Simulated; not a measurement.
# Ta2InB2: one candidate structure, part 2 of 2

Aim: relax Ta2InB2 from this start, ThCr2Si2 type (I4/mmm, No. 139), and see where it ends.

DFT PBE, scalar-relativistic, plane waves, PAW.

## (4) Full relaxation

The input, input.yaml:

```yaml
crystal:
  lattice:
    - [-1.9671452835, 1.9671452835, 4.7176080726]
    - [1.9671452835, -1.9671452835, 4.7176080726]
    - [1.9671452835, 1.9671452835, -4.7176080726]
  atoms:
    - { symbol: Ta, position: [0.25, 0.75, 0.5] }
    - { symbol: Ta, position: [0.75, 0.25, 0.5] }
    - { symbol: In, position: [0.0, 0.0, 0.0] }
    - { symbol: B, position: [0.5894468042, 0.5894468042, 0.0] }
    - { symbol: B, position: [0.4105531958, 0.4105531958, 0.0] }
basis:
  ecutwfc: 420
kpoints:
  mp_grid: { grid: [14, 14, 14] }
hamiltonian:
  xc: pbe
scf:
  occupations: { method: gaussian, width: 0.1 }
output:
  forces: true
  stress: true
  eigenvalues: true
relax:
  adjacent_minimum: "off"
  f_tol: 0.01
  max_steps: 80
  cell: { stress_tol: 0.05 }
```

The run is started by

```
dft run input.yaml --threads 1 --pin off --max-ram 2560MiB --backend cpu --events-out ev --progress --plain --runs-dir out
```

What it wrote:

```text
Warning: RAYON_NUM_THREADS=1 ignored (pool sized by the plan → 1); use --threads N
Engine: dft, aarch64-unknown-linux-gnu
Pseudopotentials: kind: paw
Pseudopotential: Ta, paw, valence charge 13, recommended cutoff 420 eV (normal), Ta.paw
Pseudopotential: In, paw, valence charge 13, recommended cutoff 420 eV (normal), In.paw
Pseudopotential: B, paw, valence charge 3, recommended cutoff 420 eV (normal), B.paw
Functional definition: PBE
  parameter kappa = 0.804
  parameter beta = 0.06672455060314922
  exchange = pbe_x(kappa = kappa, mu = beta*pi^2/3)
  correlation = pbe_c(beta = beta)
Crystal: 5 atoms, lattice volume = 73.022 Å³
Basis set: ecut = 420 eV, 1443 PW (Γ), exchange–correlation on 80×80×80 points (8 copies of the dense FFT grid, shifted against one another)
Bands: 28, of which v1, the nominal top of the filled ones, is band 23 counted from 1 (22 counted from 0)
Symmetry: 16 space group operations
Space group: I4/mmm (ITA 139), of the structure as read, at distance tolerance 4.2e-5 Å
k-points: 244 of 2744
Non-local potential: Ta, projectors of the file, l = 0: 3, l = 1: 2, l = 2: 2, l = 3: 1
Non-local potential: In, projectors of the file, l = 0: 2, l = 1: 2, l = 2: 2, l = 3: 2
Non-local potential: B, projectors of the file, l = 0: 2, l = 1: 2, l = 2: 1
PAW form: soft (Blöchl's): semilocal exchange-correlation on the pseudo side does not see the compensation charge
PAW one-centre angular grid: Ta, 590 points (default); XC on 64 Gauss nodes
PAW one-centre angular grid: In, 590 points (default); XC on 64 Gauss nodes
PAW one-centre angular grid: B, 110 points (default); XC on 64 Gauss nodes
Initial density: superposition of atomic densities (neutral atoms: chi_scale 0, normalization atom), corrected by the library's trained network
Initial wavefunctions: pseudopotential atomic-orbital guess
Functional: x = pbe(κ = 0.804, μ = 0.2195149727645171), c = pbe(β = 0.06672455060314922)
SCF iter   1: F=—  HF=-25772.941193 eV  |F-HF|=—  |Δ(HF+E_count)|=         —  Δρ=6.65e-3  dr2=4.43e-2  ethr=1.77e-3  ⟨swp⟩=5.9  Hψ=30862  notcnv=0
preconditioner: auto → Kerker (q_TF=auto, 2.517 Å⁻¹)  [metal: Δε(μ)=0.002 eV  Ē_g=9.620 eV  σ=0.100 eV  W_gap=0.01  n_scr=14 (ndim 8)  ℏωp=23.4 eV  f_vac=0.000  D(μ)=3.21/eV (n_scr^D=32)]
SCF iter   2: F=—  HF=-25772.933449 eV  |F-HF|=—  |Δ(HF+E_count)|=   7.74e-3  Δρ=3.76e-3  dr2=1.43e-2  ethr=9.84e-5  ⟨swp⟩=1.0  Hψ=8785  notcnv=0  defer=1
SCF iter   3: F=—  HF=-25772.929736 eV  |F-HF|=—  |Δ(HF+E_count)|=   3.71e-3  Δρ=4.65e-4  dr2=2.15e-4  ethr=3.17e-5  ⟨swp⟩=2.0  Hψ=8877  notcnv=0  defer=1
SCF iter   4: F=—  HF=-25772.929687 eV  |F-HF|=—  |Δ(HF+E_count)|=   4.97e-5  Δρ=1.05e-4  dr2=9.27e-6  ethr=4.77e-7  ⟨swp⟩=2.0  Hψ=8730  notcnv=0  defer=1
SCF iter   5: F=—  HF=-25772.929684 eV  |F-HF|=—  |Δ(HF+E_count)|=   2.23e-6  Δρ=1.95e-5  dr2=4.20e-7  ethr=2.06e-8  ⟨swp⟩=2.0  Hψ=8829  notcnv=0  defer=1
SCF iter   6: F=-25772.929684 eV  HF=-25772.929684 eV  |F-HF|=2.16e-8  |Δ(HF+E_count)|=   1.01e-7  Δρ=7.12e-6  dr2=4.12e-8  ethr=2.22e-10  ⟨swp⟩=8.4  Hψ=29018  notcnv=0
SCF 1 converged in 6 iterations: F = -25772.929684 eV  dr2 = 4.12e-8
relax step   1: F+E_penalty+E_count = -25772.92968426 eV  Δ(F+E_penalty+E_count) = +0.000e0 eV  max|allowed force component| = 8.280e-2 eV/Å  Δτ_max = 0.0000 Å  P = +0.007 GPa  Ω = 73.022 Å³  (6 SCF iters, dr2 threshold 1.00e-7 eV, accepted)
Crystal: 5 atoms, lattice volume = 72.912 Å³
Initial density: handed on by an earlier stage of this run
Initial wavefunctions: those handed on with the density
iter 1 solved again at ethr=1.05e-6 eV; its pass at ethr=3.10e-3 eV (dr2=4.72e-4 eV) is discarded
SCF iter   1: F=—  HF=-25772.930111 eV  |F-HF|=—  |Δ(HF+E_count)|=         —  Δρ=6.02e-4  dr2=5.31e-4  ethr=1.05e-6  ⟨swp⟩=2.4  Hψ=36511  notcnv=0
preconditioner: auto → Kerker (q_TF=auto, 2.517 Å⁻¹)  [metal: Δε(μ)=0.005 eV  Ē_g=9.623 eV  σ=0.100 eV  W_gap=0.03  n_scr=14 (ndim 8)  ℏωp=23.4 eV  f_vac=0.000  D(μ)=3.42/eV (n_scr^D=32)]
SCF iter   2: F=—  HF=-25772.930038 eV  |F-HF|=—  |Δ(HF+E_count)|=   7.29e-5  Δρ=3.27e-4  dr2=1.38e-4  ethr=1.05e-6  ⟨swp⟩=1.8  Hψ=7465  notcnv=0
SCF iter   3: F=—  HF=-25772.930010 eV  |F-HF|=—  |Δ(HF+E_count)|=   2.75e-5  Δρ=7.25e-5  dr2=1.04e-5  ethr=3.06e-7  ⟨swp⟩=1.9  Hψ=7953  notcnv=0
SCF iter   4: F=-25772.930007 eV  HF=-25772.930008 eV  |F-HF|=2.21e-7  |Δ(HF+E_count)|=   2.57e-6  Δρ=1.86e-5  dr2=3.69e-7  ethr=1.11e-9  ⟨swp⟩=4.8  Hψ=30316  notcnv=0
SCF 2 converged in 4 iterations: F = -25772.930007 eV  dr2 = 3.69e-7
relax step   2: F+E_penalty+E_count = -25772.93000734 eV  Δ(F+E_penalty+E_count) = -3.231e-4 eV  max|allowed force component| = 3.640e-2 eV/Å  Δτ_max = 0.0012 Å  P = +0.171 GPa  Ω = 72.912 Å³  energy of the carried Pulay correction = +7.710e-5 eV  (4 SCF iters, dr2 threshold 5.00e-7 eV, accepted)
Crystal: 5 atoms, lattice volume = 73.001 Å³
iter 1 solved again at ethr=1.79e-7 eV; its pass at ethr=3.10e-3 eV (dr2=8.06e-5 eV) is discarded
SCF iter   1: F=—  HF=-25772.930220 eV  |F-HF|=—  |Δ(HF+E_count)|=         —  Δρ=2.82e-4  dr2=8.84e-5  ethr=1.79e-7  ⟨swp⟩=2.4  Hψ=35936  notcnv=0
preconditioner: auto → Kerker (q_TF=auto, 2.517 Å⁻¹)  [metal: Δε(μ)=0.003 eV  Ē_g=9.623 eV  σ=0.100 eV  W_gap=0.02  n_scr=14 (ndim 8)  ℏωp=23.4 eV  f_vac=0.000  D(μ)=3.39/eV (n_scr^D=32)]
SCF iter   2: F=—  HF=-25772.930208 eV  |F-HF|=—  |Δ(HF+E_count)|=   1.24e-5  Δρ=1.64e-4  dr2=2.87e-5  ethr=1.79e-7  ⟨swp⟩=1.1  Hψ=6874  notcnv=0
SCF iter   3: F=—  HF=-25772.930201 eV  |F-HF|=—  |Δ(HF+E_count)|=   7.18e-6  Δρ=2.84e-5  dr2=1.55e-6  ethr=6.37e-8  ⟨swp⟩=2.0  Hψ=8634  notcnv=0
SCF iter   4: F=-25772.930200 eV  HF=-25772.930200 eV  |F-HF|=5.77e-8  |Δ(HF+E_count)|=   3.91e-7  Δρ=9.09e-6  dr2=9.33e-8  ethr=4.42e-10  ⟨swp⟩=3.7  Hψ=26497  notcnv=0
SCF 3 converged in 4 iterations: F = -25772.930200 eV  dr2 = 9.33e-8
relax step   3: F+E_penalty+E_count = -25772.93020017 eV  Δ(F+E_penalty+E_count) = -1.928e-4 eV  max|allowed force component| = 2.993e-2 eV/Å  Δτ_max = 0.0015 Å  P = -0.003 GPa  Ω = 73.001 Å³  energy of the carried Pulay correction = +1.470e-5 eV  (4 SCF iters, dr2 threshold 1.99e-7 eV, accepted)
Crystal: 5 atoms, lattice volume = 72.995 Å³
iter 1 solved again at ethr=1.18e-7 eV; its pass at ethr=3.10e-3 eV (dr2=5.29e-5 eV) is discarded
SCF iter   1: F=—  HF=-25772.930258 eV  |F-HF|=—  |Δ(HF+E_count)|=         —  Δρ=2.77e-4  dr2=5.35e-5  ethr=1.18e-7  ⟨swp⟩=2.5  Hψ=35600  notcnv=0
preconditioner: auto → Kerker (q_TF=auto, 2.517 Å⁻¹)  [metal: Δε(μ)=0.006 eV  Ē_g=9.618 eV  σ=0.100 eV  W_gap=0.03  n_scr=14 (ndim 8)  ℏωp=23.4 eV  f_vac=0.000  D(μ)=3.43/eV (n_scr^D=32)]
SCF iter   2: F=—  HF=-25772.930247 eV  |F-HF|=—  |Δ(HF+E_count)|=   1.05e-5  Δρ=1.53e-4  dr2=1.61e-5  ethr=1.18e-7  ⟨swp⟩=1.5  Hψ=6995  notcnv=0
SCF iter   3: F=—  HF=-25772.930241 eV  |F-HF|=—  |Δ(HF+E_count)|=   5.75e-6  Δρ=1.39e-5  dr2=2.16e-7  ethr=3.58e-8  ⟨swp⟩=2.0  Hψ=8989  notcnv=0
SCF iter   4: F=-25772.930241 eV  HF=-25772.930241 eV  |F-HF|=3.49e-9  |Δ(HF+E_count)|=   5.40e-8  Δρ=5.24e-6  dr2=1.59e-8  ethr=1.24e-10  ⟨swp⟩=4.6  Hψ=22076  notcnv=0
SCF 4 converged in 4 iterations: F = -25772.930241 eV  dr2 = 1.59e-8
relax step   4: F+E_penalty+E_count = -25772.93024135 eV  Δ(F+E_penalty+E_count) = -4.118e-5 eV  max|allowed force component| = 7.802e-3 eV/Å  Δτ_max = 0.0017 Å  P = +0.011 GPa  Ω = 72.995 Å³  energy of the carried Pulay correction = +1.936e-5 eV  (4 SCF iters, dr2 threshold 5.60e-8 eV, accepted)
Initial wavefunctions: pseudopotential atomic-orbital guess (no wavefunctions were taken with the density)
iter 1 solved again at ethr=9.40e-9 eV; its pass at ethr=3.10e-3 eV (dr2=4.23e-6 eV) is discarded
SCF iter   1: F=—  HF=-25772.930227 eV  |F-HF|=—  |Δ(HF+E_count)|=         —  Δρ=7.72e-6  dr2=1.77e-8  ethr=9.40e-9  ⟨swp⟩=3.5  Hψ=51790  notcnv=0
preconditioner: auto → Kerker (q_TF=auto, 2.517 Å⁻¹)  [metal: Δε(μ)=0.006 eV  Ē_g=9.618 eV  σ=0.100 eV  W_gap=0.03  n_scr=14 (ndim 8)  ℏωp=23.4 eV  f_vac=0.000  D(μ)=3.41/eV (n_scr^D=32)]
SCF iter   2: F=—  HF=-25772.930228 eV  |F-HF|=—  |Δ(HF+E_count)|=   8.91e-7  Δρ=4.52e-6  dr2=7.77e-9  ethr=3.94e-11  ⟨swp⟩=2.0  Hψ=9025  notcnv=0
SCF iter   3: F=—  HF=-25772.930228 eV  |F-HF|=—  |Δ(HF+E_count)|=   5.23e-9  Δρ=5.50e-7  dr2=1.17e-10  ethr=1.73e-11  ⟨swp⟩=2.0  Hψ=8763  notcnv=0
SCF iter   4: F=-25772.930228 eV  HF=-25772.930228 eV  |F-HF|=7.28e-12  |Δ(HF+E_count)|=  1.42e-10  Δρ=1.27e-7  dr2=1.01e-11  ethr=1.00e-12  ⟨swp⟩=5.3  Hψ=25084  notcnv=0
SCF 5 converged in 4 iterations: F = -25772.930228 eV  dr2 = 1.01e-11
relax step   5: F+E_penalty+E_count = -25772.93022791 eV  Δ(F+E_penalty+E_count) = +1.344e-5 eV  max|allowed force component| = 7.894e-3 eV/Å  Δτ_max = 0.0000 Å  P = +0.011 GPa  Ω = 72.995 Å³  stress off target by 1.42e-2 GPa  SCF on the basis re-selected at this cell (its energy is not comparable with the rows above)  (4 SCF iters)
basis re-selected at this cell: Δ(F+E_penalty+E_count) = +1.344e-5 eV, ΔP = +0.000 GPa vs the last step (what re-selecting the basis moved, of the pressure what is left beyond the Pulay correction that the steps carried, after the strain that the cell walked since its last selection, with what the two solves' SCF thresholds leave and, on support functions, any second-order correction that the steps lacked; it is no measure of the basis error at this ecutwfc). This SCF's stress stands 1.42e-2 GPa from its target on what of the cell is left free (relax.cell.stress_tol is 5.00e-2 GPa) and its largest allowed force component is 7.89e-3 eV/Å (relax.f_tol is 1.00e-2 eV/Å): within both
SCF converged after 4 iterations
Free energy (F): -25772.930228 eV
Harris-Foulkes:  -25772.930228 eV  (|F-HF|=7.28e-12)
Internal energy: -25772.913154 eV  (E = F + TS)
E sigma→0 (E₀):  -25772.921691 eV
Entropy (-TS):   -0.017074 eV (-3.415 meV/atom)
Fermi energy:    15.108097 eV
--- Per-component energies (eV) ---
  E_band       = -216.757723
  E_kinetic    = 1067.948494
  E_local      = -2338.759638  (includes V_loc(G=0)·N_el)
  E_nonlocal   = 422.082942
  E_hartree    = 875.258211
  E_xc         = -715.589759
  E_vxc        = -582.676242  (∫ρ·V_xc dr)
  E_paw        = -21106.173643  (= ΣΔE_a)
  E_vpaw       = -535.870010  (= ΣTr[D̂ρ^β])
  E_aug_tail   = 0.000328  (compensation charges beyond the density's cutoff)
  E_ewald      = -3977.680089
  E_smearing   = -0.017074  (= −TS)
  E_closure    = 0.000000  (closes the sum)
  Σ components = -25772.930228   (vs F -25772.930228, Δ=0.00e0)
--- Forces (eV/Å), atoms counted from 1 ---
  atom   1  Ta     0.00000000     0.00000000     0.00000000
  atom   2  Ta    -0.00000000     0.00000000     0.00000000
  atom   3  In    -0.00000000     0.00000000     0.00000000
  atom   4  B     -0.00000000     0.00000000    -0.00789403
  atom   5  B      0.00000000     0.00000000     0.00789403
  max |Σ_I F_I| component: 1.73e-17 eV/Å
--- Stress (GPa, compression-positive) ---
        0.014218      -0.000000       0.000000
       -0.000000       0.014218      -0.000000
        0.000000      -0.000000       0.005632
  P = ⅓ Tr σ = 0.0114 GPa (0.114 kbar)
--- Band table (eV; the first three rows and the last of 244) ---
  k-point 0: bands = ["-52.5458", "-52.4007", "-19.4751", "-19.4751", "-19.2293", "-18.9762", "-18.5624", "-18.5624", "0.6354", "0.6841", "0.7086", "0.7086", "0.7419", "4.1057", "8.9470", "9.7223", "11.1526", "11.1526", "12.1651", "12.5473", "12.9023", "16.3501", "16.3501", "16.8072", "16.9488", "19.0067", "19.0067", "19.2232"]
  k-point 1: bands = ["-52.5422", "-52.4043", "-19.4828", "-19.4282", "-19.2228", "-18.9824", "-18.6191", "-18.5576", "0.6413", "0.6886", "0.7057", "0.7076", "0.7369", "4.2140", "9.0228", "9.8345", "10.7188", "11.1880", "12.1626", "12.6542", "13.4129", "15.8987", "16.2483", "16.8768", "17.1027", "18.5995", "19.0384", "19.0800"]
  k-point 2: bands = ["-52.5320", "-52.4143", "-19.5043", "-19.2950", "-19.2047", "-18.9996", "-18.7757", "-18.5441", "0.6583", "0.6974", "0.6997", "0.7048", "0.7224", "4.5313", "9.2249", "9.8767", "10.2897", "11.2717", "12.1594", "12.9327", "14.2463", "15.1517", "16.0185", "16.7269", "17.2976", "18.0668", "18.5005", "18.7493"]
  k-point 243: bands = ["-52.5457", "-52.4007", "-19.4749", "-19.4749", "-19.2355", "-18.9735", "-18.5625", "-18.5625", "0.6136", "0.6770", "0.6850", "0.6850", "0.7444", "5.5142", "6.5001", "9.3209", "12.5395", "13.0073", "13.0073", "13.1498", "13.1498", "13.5432", "13.6046", "15.6639", "17.4341", "17.6001", "17.6001", "19.4244"]
--- Relaxed structure (4 steps of the walk, 4 accepted, 1 SCFs on fresh bases) ---
  F+E_penalty+E_count = -25772.93022791 eV   max|allowed force component| = 7.894e-3 eV/Å   (the final SCF, on the basis selected at the relaxed cell)
  cell:  # Å, volume = 72.9946 Å³
    - [-1.9647562172498807, 1.9647562172498807, 4.727302255587351]
    - [1.9647562172498807, -1.9647562172498807, 4.727302255587351]
    - [1.9647562172498807, 1.9647562172498807, -4.727302255587351]
  atoms:
    - { symbol: Ta, position: [0.24999999999999994, 0.75, 0.49999999999999994] }
    - { symbol: Ta, position: [0.75, 0.24999999999999994, 0.49999999999999994] }
    - { symbol: In, position: [-9.19281259316628e-21, -9.192812593166455e-21, -1.7584622574989192e-34] }
    - { symbol: B, position: [0.589651965468, 0.589651965468, 4.6493420221967365e-35] }
    - { symbol: B, position: [0.41034803453200003, 0.41034803453200003, 7.123493443605064e-35] }
```

It took 2 min on 1 thread of Arm Neoverse V2, shared host; peak memory 0.68 GiB.

The steps of the relaxation:

```
step  E - E(step 1) (eV/cell)  largest force component (eV/Å)  pressure (GPa)  volume (Å³)
   1                   0.0000                          0.0828            0.01        73.02
   2                  -0.0003                          0.0364            0.17        72.91
   3                  -0.0005                          0.0299            0.00        73.00
   4                  -0.0006                          0.0078            0.01        72.99
   5                  -0.0005                          0.0079            0.01        72.99
```

Step 1 is the start. Step 5 repeats the geometry before it on a plane-wave basis chosen anew for that cell, so its energy need not be comparable with the rows above.

Lengths and angles in the start's conventional setting:

|  | before | after | change |
| --- | --- | --- | --- |
| a (Å) | 3.934 | 3.930 | -0.1 % |
| b (Å) | 3.934 | 3.930 | -0.1 % |
| c (Å) | 9.435 | 9.455 | +0.2 % |
| volume (Å³/atom) | 14.60 | 14.60 | 0.0 % |
| shortest distance (Å) | 1.688 | 1.695 | +0.4 % |
| space group (0.01 Å) | I4/mmm | I4/mmm | same |

Forces and stress were held to the start's 16 operations: a distortion of lower symmetry was not tested.

## (5) Results

What follows sums up all 2 parts. Changes of volume or cell count from the first structure of part 1.

Formation energies count from the elements, computed with the same settings in runs not shown here.

```
                          quantity                                                                      value
               cell (conventional)  a = 3.930 Å, b = 3.930 Å, c = 9.455 Å, α = 90.00°, β = 90.00°, γ = 90.00°
                       space group                                                           I4/mmm (No. 139)
                            volume                                                              14.60 Å³/atom
                   gap on the mesh                                                               none (metal)
formation energy from the elements                                                             +0.251 eV/atom
```

The space group stayed I4/mmm, and from the first guess the volume went from 13.82 to 14.60 Å³/atom. The formation energy of +0.25 eV/atom is positive, so the elements lie lower than this structure; another structure of the compound can lie lower. Spin-orbit coupling is left out for Ta.
